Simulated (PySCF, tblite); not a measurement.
# C6H12GeSe: geometry, infrared bands and NMR shifts

Aim: predict the infrared bands and NMR shifts of C6H12GeSe (`C=C[C](=C)[GeH2][Se]CC`).

The runs use tblite 0.8.0 and PySCF 2.14.0, with density-fitted response routines of our own; the level of theory stands in each step. All values are computed, except where a source is named. Atoms are numbered from 0 throughout.

**1. Starting geometry**

20 atoms, charge 0, multiplicity 1; geometry from: force field or distance geometry start.

Bonds of the start (Å): C0–C1 1.31, C1–C2 1.47, C2–C3 1.33, C2–Ge4 1.90, Ge4–Se5 2.36, Se5–C6 1.95, C6–C7 1.52, C0–H8 1.07, C0–H9 1.11, C1–H10 1.08, C3–H11 1.10, C3–H12 1.06, Ge4–H13 1.54, Ge4–H14 1.56, C6–H15 1.10, C6–H16 1.12, C7–H17 1.11, C7–H18 1.12, C7–H19 1.09.

**2. Optimising the geometry with GFN2-xTB**

What the job is given:

```
{"job": {"kind": "relax", "xc": "GFN2-xTB", "basis": "xTB"}, "charge": 0, "multiplicity": 1}
C     -3.591600     1.202100    -0.362700
C     -3.220900    -0.005400    -0.709900
C     -1.845900    -0.510200    -0.537400
C     -1.586000    -1.752300    -0.929600
Ge    -0.424200     0.525900     0.189500
Se     1.497400     0.168500    -1.130700
C      2.866900    -0.544800     0.053100
C      3.847200     0.535300     0.483000
H     -2.954500     1.949600     0.064600
H     -4.657100     1.455600    -0.527900
H     -3.945600    -0.692100    -1.124200
H     -0.565000    -2.138900    -0.800200
H     -2.389100    -2.334100    -1.313900
H     -0.126700    -0.034300     1.593500
H     -0.763800     2.038700     0.331500
H      3.338300    -1.386300    -0.471600
H      2.336300    -0.881100     0.979400
H      3.276000     1.401600     0.875200
H      4.489700     0.161900     1.319400
H      4.413600     0.851000    -0.393700
```

Started as:

```
> OMP_NUM_THREADS=1 python probes_run.py task.json out
```

The driver reads the jobs from task.json and runs them one after another.

The program printed:

```text
step      E/eV     max force
  0    -653.08889    1.889
  1    -653.23079    1.114
  2    -653.27641    0.517
  3    -653.31363    0.407
  4    -653.33620    0.408
  5    -653.35453    0.298
  6    -653.36284    0.307
  7    -653.36777    0.199
  8    -653.37231    0.221
  9    -653.37691    0.178
 10    -653.38053    0.135
 11    -653.38287    0.129
 12    -653.38486    0.145
 13    -653.38677    0.131
 14    -653.38836    0.089
 15    -653.38954    0.069
 16    -653.39050    0.072
 17    -653.39146    0.078
 18    -653.39243    0.079
 19    -653.39335    0.076
 20    -653.39415    0.069
 21    -653.39494    0.075
 22    -653.39584    0.082
 23    -653.39687    0.103
 24    -653.39781    0.091
 25    -653.39847    0.055
 26    -653.39890    0.048
 27    -653.39929    0.055
 28    -653.39976    0.050
 29    -653.40032    0.057
 30    -653.40087    0.055
 31    -653.40136    0.062
 32    -653.40182    0.053
 33    -653.40227    0.052
 34    -653.40265    0.048
 35    -653.40291    0.037
 36    -653.40311    0.033
 37    -653.40333    0.042
 38    -653.40363    0.048
 39    -653.40397    0.051
 40    -653.40430    0.052
 41    -653.40464    0.043
 42    -653.40508    0.064
 43    -653.40569    0.076
 44    -653.40638    0.067
 45    -653.40696    0.054
 46    -653.40746    0.059
 47    -653.40808    0.063
 48    -653.40903    0.090
 49    -653.41025    0.096
 50    -653.41142    0.090
 51    -653.41251    0.101
 52    -653.41379    0.093
 53    -653.41556    0.119
 54    -653.41784    0.133
 55    -653.41990    0.109
 56    -653.42136    0.078
 57    -653.42223    0.118
 58    -653.42376    0.141
 59    -653.42589    0.124
 60    -653.42910    0.113
 61    -653.43184    0.137
 62    -653.43512    0.139
 63    -653.43875    0.121
 64    -653.44186    0.147
 65    -653.44125    0.259
 66    -653.44568    0.097
 67    -653.44705    0.081
 68    -653.44928    0.087
 69    -653.45048    0.092
 70    -653.45199    0.077
 71    -653.45299    0.061
 72    -653.45363    0.053
 73    -653.45403    0.045
 74    -653.45449    0.051
 75    -653.45500    0.051
 76    -653.45550    0.054
 77    -653.45594    0.049
 78    -653.45629    0.040
 79    -653.45663    0.044
 80    -653.45692    0.040
 81    -653.45717    0.034
 82    -653.45743    0.039
 83    -653.45779    0.044
 84    -653.45830    0.054
 85    -653.45894    0.051
 86    -653.45963    0.057
 87    -653.46027    0.061
 88    -653.46081    0.050
 89    -653.46125    0.048
 90    -653.46166    0.047
 91    -653.46212    0.046
 92    -653.46267    0.044
 93    -653.46324    0.044
 94    -653.46374    0.041
 95    -653.46413    0.040
 96    -653.46449    0.045
 97    -653.46488    0.040
 98    -653.46524    0.035
 99    -653.46551    0.038
100    -653.46576    0.044
101    -653.46608    0.058
102    -653.46662    0.066
103    -653.46747    0.086
104    -653.46853    0.111
105    -653.46963    0.113
106    -653.47066    0.098
107    -653.47162    0.076
108    -653.47269    0.064
109    -653.47390    0.089
110    -653.47520    0.108
111    -653.47632    0.114
112    -653.47777    0.089
113    -653.47891    0.063
114    -653.48048    0.069
115    -653.48203    0.109
116    -653.48418    0.127
117    -653.48694    0.130
118    -653.48951    0.166
119    -653.49119    0.175
120    -653.49162    0.175
121    -653.49370    0.112
122    -653.49498    0.091
123    -653.49619    0.065
124    -653.49776    0.064
125    -653.49855    0.065
126    -653.49944    0.064
127    -653.50060    0.070
128    -653.50209    0.074
129    -653.50329    0.065
130    -653.50404    0.103
131    -653.50491    0.067
132    -653.50580    0.078
133    -653.50672    0.064
134    -653.50759    0.061
135    -653.50832    0.068
136    -653.50895    0.058
137    -653.50958    0.051
138    -653.51030    0.058
139    -653.51089    0.059
140    -653.51132    0.062
141    -653.51168    0.044
142    -653.51231    0.053
143    -653.51288    0.054
144    -653.51357    0.050
145    -653.51407    0.049
146    -653.51449    0.053
147    -653.51496    0.062
148    -653.51558    0.068
149    -653.51628    0.068
150    -653.51696    0.065
151    -653.51763    0.076
152    -653.51829    0.076
153    -653.51895    0.058
154    -653.51960    0.049
155    -653.52012    0.046
156    -653.52043    0.041
157    -653.52061    0.027
158    -653.52074    0.024
159    -653.52093    0.029
160    -653.52115    0.043
161    -653.52143    0.034
162    -653.52167    0.040
163    -653.52187    0.033
164    -653.52206    0.029
165    -653.52228    0.029
166    -653.52247    0.024
167    -653.52263    0.026
168    -653.52275    0.023
169    -653.52288    0.023
170    -653.52301    0.029
171    -653.52314    0.025
172    -653.52328    0.030
173    -653.52342    0.029
174    -653.52355    0.021
175    -653.52368    0.022
176    -653.52380    0.021
177    -653.52390    0.021
178    -653.52397    0.015
179    -653.52402    0.014
180    -653.52406    0.016
181    -653.52411    0.017
182    -653.52415    0.016
183    -653.52418    0.015
184    -653.52422    0.017
185    -653.52426    0.016
186    -653.52430    0.013
187    -653.52433    0.012
188    -653.52435    0.012
189    -653.52437    0.013
190    -653.52438    0.010
191    -653.52440    0.008
```

Along the way: (not every step is listed)

```
step  energy from step 0 (eV)  largest force (eV/Å)
   0                   0.0000                1.8891
   1                  -0.1419                1.1142
   2                  -0.1875                0.5173
   3                  -0.2247                0.4075
   4                  -0.2473                0.4082
   5                  -0.2656                0.2983
   6                  -0.2740                0.3070
   7                  -0.2789                0.1994
   8                  -0.2834                0.2208
  25                  -0.3096                0.0552
  42                  -0.3162                0.0644
  59                  -0.3370                0.1242
  76                  -0.3666                0.0540
  93                  -0.3744                0.0439
 110                  -0.3863                0.1077
 127                  -0.4117                0.0702
 144                  -0.4247                0.0497
 161                  -0.4325                0.0344
 178                  -0.4351                0.0153
 186                  -0.4354                0.0133
 187                  -0.4354                0.0121
 188                  -0.4355                0.0121
 189                  -0.4355                0.0128
 190                  -0.4355                0.0103
 191                  -0.4355                0.0083
```

Distances of close pairs at the start and the end, largest changes first:

```
   bond  before (Å)  after (Å)  change (Å)
 C2–Ge4       1.903      1.975      +0.072
Ge4–H14       1.557      1.523      -0.034
 Se5–C6       1.946      1.977      +0.032
  C0–H9       1.108      1.077      -0.031
 C7–H18       1.119      1.089      -0.030
 C6–H16       1.119      1.091      -0.028
  C1–C2       1.475      1.451      -0.024
 C7–H17       1.109      1.091      -0.019
```

The end geometry stands in the next job.

**3. Infrared spectrum with GFN2-xTB**

What the job is given:

```
{"job": {"kind": "ir", "xc": "GFN2-xTB", "basis": "xTB"}, "charge": 0, "multiplicity": 1}
C     -3.265169     1.090241     0.306654
C     -3.128686    -0.004092    -0.430355
C     -1.858411    -0.574837    -0.837694
C     -1.809374    -1.646817    -1.628657
Ge    -0.162878     0.233899    -0.226994
Se     1.628786    -1.143987    -0.843510
C      2.879660    -0.603252     0.589439
C      3.395485     0.808394     0.416480
H     -2.407593     1.643346     0.658271
H     -4.232050     1.474919     0.582584
H     -4.007960    -0.537941    -0.773431
H     -0.867343    -2.078546    -1.936593
H     -2.700341    -2.132836    -1.998199
H     -0.091157     0.406882     1.284719
H      0.001904     1.642237    -0.783765
H      3.692522    -1.328877     0.543209
H      2.350275    -0.722057     1.536283
H      2.575712     1.525839     0.467187
H      4.108725     1.039726     1.206411
H      3.892745     0.918435    -0.544772
```

The program printed:

```text
mode    cm-1     km/mol
  1      26.5      1.07
  2      37.9      0.24
  3      58.4      0.28
  4      84.9      0.75
  5     107.1      0.02
  6     138.5      0.47
  7     168.9      0.90
  8     238.4      1.49
  9     259.7     10.71
 10     274.9      1.58
 11     284.5      7.22
 12     322.5      7.13
 13     409.8     52.35
 14     434.9      1.54
 15     529.6      5.73
 16     554.8      1.26
 17     569.3      5.87
 18     634.6     42.31
 19     652.3    526.79
 20     745.7      0.69
 21     762.3      8.37
 22     833.5    267.52
 23     882.9     22.80
 24     899.4     11.28
 25     917.3      4.06
 26     996.8     17.23
 27     999.6      1.56
 28    1004.4      7.77
 29    1009.4      0.77
 30    1075.9      1.11
 31    1209.8      1.08
 32    1222.3      0.83
 33    1231.8     45.79
 34    1281.1      3.12
 35    1389.6      5.55
 36    1403.0      8.06
 37    1412.1      0.83
 38    1437.8      0.50
 39    1484.5      5.15
 40    1487.2      2.10
 41    1626.0      1.02
 42    1670.2      6.86
 43    1792.5    254.37
 44    1857.7    539.69
 45    2954.6     17.99
 46    2975.5      8.49
 47    2997.4     37.50
 48    3013.9     35.14
 49    3027.5     42.67
 50    3034.7     16.04
 51    3048.3     16.88
 52    3075.3      4.73
 53    3078.5    100.94
 54    3124.0     52.66
```

The strongest bands and the atoms that carry them (share of the mass-weighted mode):

```
cm⁻¹  km/mol                        atoms
 410    52.4  H14 30 %, H13 27 %, C2 16 %
 652   526.8           H14 57 %, H13 33 %
 834   267.5           H13 50 %, H14 48 %
1232    45.8  H16 39 %, H15 31 %, C6 18 %
1792   254.4           H13 50 %, H14 49 %
1858   539.7           H14 50 %, H13 49 %
3078   100.9  H12 54 %, H8 19 %, H11 15 %
3124    52.7                      H9 83 %
```

**4. Nuclear shieldings: PBE0/pcSseg-1**

Settings changed since step 3:

```diff
@@ -1,2 +1,2 @@
-{"job": {"kind": "ir", "xc": "GFN2-xTB", "basis": "xTB"}, "charge": 0, "multiplicity": 1}
+{"job": {"kind": "nmr", "xc": "PBE0", "basis": "pcSseg-1"}, "charge": 0, "multiplicity": 1}
 C     -3.265169     1.090241     0.306654
```

Level: GIAO PBE0/pcSseg-1 NMR shielding, non-relativistic, gas phase.

The program printed:

```text
coarse grid: 75496 points
cycle   1  E = -4712.9597000731  dE = -9.480e-01  |g| = 1.126e+00  |ddm| = 4.272e+00
cycle   2  E = -4712.9416666807  dE =  1.803e-02  |g| = 1.004e+00  |ddm| = 1.094e+00
cycle   3  E = -4713.0466048258  dE = -1.049e-01  |g| = 1.771e-01  |ddm| = 7.362e-01
cycle   4  E = -4713.0506797577  dE = -4.075e-03  |g| = 5.516e-02  |ddm| = 1.769e-01
cycle   5  E = -4713.0512907258  dE = -6.110e-04  |g| = 1.759e-02  |ddm| = 5.574e-02
cycle   6  E = -4713.0513677980  dE = -7.707e-05  |g| = 3.581e-03  |ddm| = 1.673e-02
cycle   7  E = -4713.0513708874  dE = -3.089e-06  |g| = 1.421e-03  |ddm| = 4.762e-03
final grid: 157824 points
cycle   8  E = -4713.0513354944  dE =  7.184e-07  |g| = 2.192e-03  |ddm| = 3.836e-03
cycle   9  E = -4713.0513330424  dE =  2.452e-06  |g| = 3.665e-03  |ddm| = 5.247e-03
cycle  10  E = -4713.0513367968  dE = -3.754e-06  |g| = 3.153e-04  |ddm| = 3.421e-03
cycle  11  E = -4713.0513368249  dE = -2.812e-08  |g| = 3.746e-05  |ddm| = 3.213e-04
cycle  12  E = -4713.0513368252  dE = -3.274e-10  |g| = 1.033e-05  |ddm| = 4.739e-05
converged SCF energy = -4713.0513368252

GIAO shielding tensors (ppm)
atom      isotropic    diamagn.    paramagn.     s11        s22        s33       span
  0 C       61.955     257.697    -195.741    -41.418     66.802    160.482    201.900
  1 C       37.879     251.049    -213.170    -70.919     45.272    139.282    210.201
  2 C       34.761     262.240    -227.479    -64.266     18.720    149.827    214.093
  3 C       46.532     253.190    -206.657    -61.502     51.858    149.241    210.743
  4 Ge    1425.581    2758.530   -1332.949   1306.115   1377.473   1593.154    287.039
  5 Se    1954.242    3002.496   -1048.255   1536.101   1759.026   2567.597   1031.496
  6 C      156.343     249.102     -92.758    138.977    153.967    176.086     37.109
  7 C      163.631     247.415     -83.784    146.390    157.864    186.640     40.250
  8 H       26.287      34.398      -8.111     23.361     23.855     31.645      8.283
  9 H       26.169      27.042      -0.874     24.632     24.939     28.935      4.303
 10 H       24.858      28.828      -3.970     23.161     24.022     27.391      4.230
 11 H       25.948      33.219      -7.271     21.285     23.730     32.830     11.545
 12 H       25.488      29.908      -4.420     23.178     24.438     28.847      5.669
 13 H       26.592      31.951      -5.359     19.239     23.642     36.894     17.656
 14 H       26.174      30.969      -4.795     18.287     22.808     37.426     19.139
 15 H       29.216      30.218      -1.002     22.036     27.419     38.192     16.157
 16 H       28.942      32.134      -3.192     22.715     27.757     36.354     13.639
 17 H       30.385      31.027      -0.641     24.344     32.047     34.765     10.420
 18 H       30.186      26.934       3.253     24.973     26.381     39.206     14.233
 19 H       30.195      29.220       0.975     25.920     28.473     36.192     10.272
```

Wall time 3.1 min (1 thread of Intel Xeon at 2.50GHz, shared host); peak memory 1.2 GiB.

The references, computed at this level on geometries of the same kind, shield at (ppm): ¹H TMS 31.72, ¹³C TMS 186.9, ⁷⁷Se Me2Se 1758, ⁷³Ge GeMe4 1331. Their shielding less the atom's gives the shift. The references are single molecules in the gas phase. Atoms listed in one row are averaged.

```
        atoms                              environment  σ (ppm)  δ (ppm)
           C2          fully substituted alkene carbon     34.8    152.2
           C1                                alkene CH     37.9    149.0
           C3                     terminal =CH2 carbon     46.5    140.4
           C0                     terminal =CH2 carbon     62.0    125.0
           C6                     sp3 CH2 bonded to Se    156.3     30.6
           C7                            methyl carbon    163.6     23.3
          H10                 hydrogen on an alkene CH    24.86     6.86
          H12       hydrogen on a terminal =CH2 carbon    25.49     6.23
          H11       hydrogen on a terminal =CH2 carbon    25.95     5.77
           H9       hydrogen on a terminal =CH2 carbon    26.17     5.55
           H8       hydrogen on a terminal =CH2 carbon    26.29     5.43
     H13, H14  hydrogen on a germanium bonded to C, Se    26.38     5.33
     H15, H16      hydrogen on an sp3 CH2 bonded to Se    29.08     2.64
H17, H18, H19              hydrogen on a methyl carbon    30.26     1.46
          Ge4           germanium bonded to C, Se, 2 H     1426      -95
          Se5                 selenium bonded to C, Ge     1954     -196
```

Charges from the same density, by scheme (e):

```
atoms  Mulliken    IAO  Hirshfeld  ESP fit
   C0     -0.17  -0.31      -0.10    -0.44
   C1     -0.12  -0.13      -0.05    -0.16
   C2     -0.55  -0.20      -0.08     0.20
   C3     -0.08  -0.29      -0.09    -0.53
  Ge4      0.53   0.49       0.28     0.04
  Se5     -0.33  -0.11      -0.06    -0.26
   C6     -0.33  -0.34      -0.07    -0.09
   C7     -0.26  -0.41      -0.12    -0.06
```

Mayer bond orders: C0–C1 1.93, C1–C2 1.07, C2–C3 1.90, C2–Ge4 0.81, Ge4–Se5 0.97, Se5–C6 1.02, C6–C7 1.02.

**5. What came out**

| quantity | value |
| --- | --- |
| strongest single infrared mode (GFN2-xTB) | 1858 cm⁻¹, 540 km/mol |
| zero-point energy (GFN2-xTB) | 95.4 kcal/mol |
| ¹³C shifts against TMS (PBE0/pcSseg-1) | 152.2, 149.0, 140.4, 125.0, 30.6, 23.3 ppm |
| ¹H shifts against TMS (PBE0/pcSseg-1, means over atoms taken as alike) | 6.86, 6.23, 5.77, 5.55, 5.43, 5.33, 2.64, 1.46 ppm |
| ⁷³Ge shifts against GeMe4 (PBE0/pcSseg-1) | -95 ppm |
| ⁷⁷Se shifts against Me2Se (PBE0/pcSseg-1) | -196 ppm |

**Reading.** The optimisation took 191 steps and gained 0.436 eV; among the close pairs (by a distance rule), C2–Ge4 changed most, from 1.903 to 1.975 Å. All 54 modes are real, so the xTB geometry is a minimum. The strongest single mode, at 1858 cm⁻¹, moves mainly H14 and H13. GFN2-xTB is a fitted tight-binding method: band positions and strengths are rough. Its intensities can rank the bands wrongly. The most deshielded hydrogen is H10 (hydrogen on an alkene CH), at 6.86 ppm: attached to an sp2 carbon and in the plane of the double bond. At PBE0/pcSseg-1: The largest span, 1031 ppm, is at Se5, where the paramagnetic term is -1048 ppm. Spin-orbit coupling is left out, which matters for shieldings and couplings at and beside the heavy atoms.
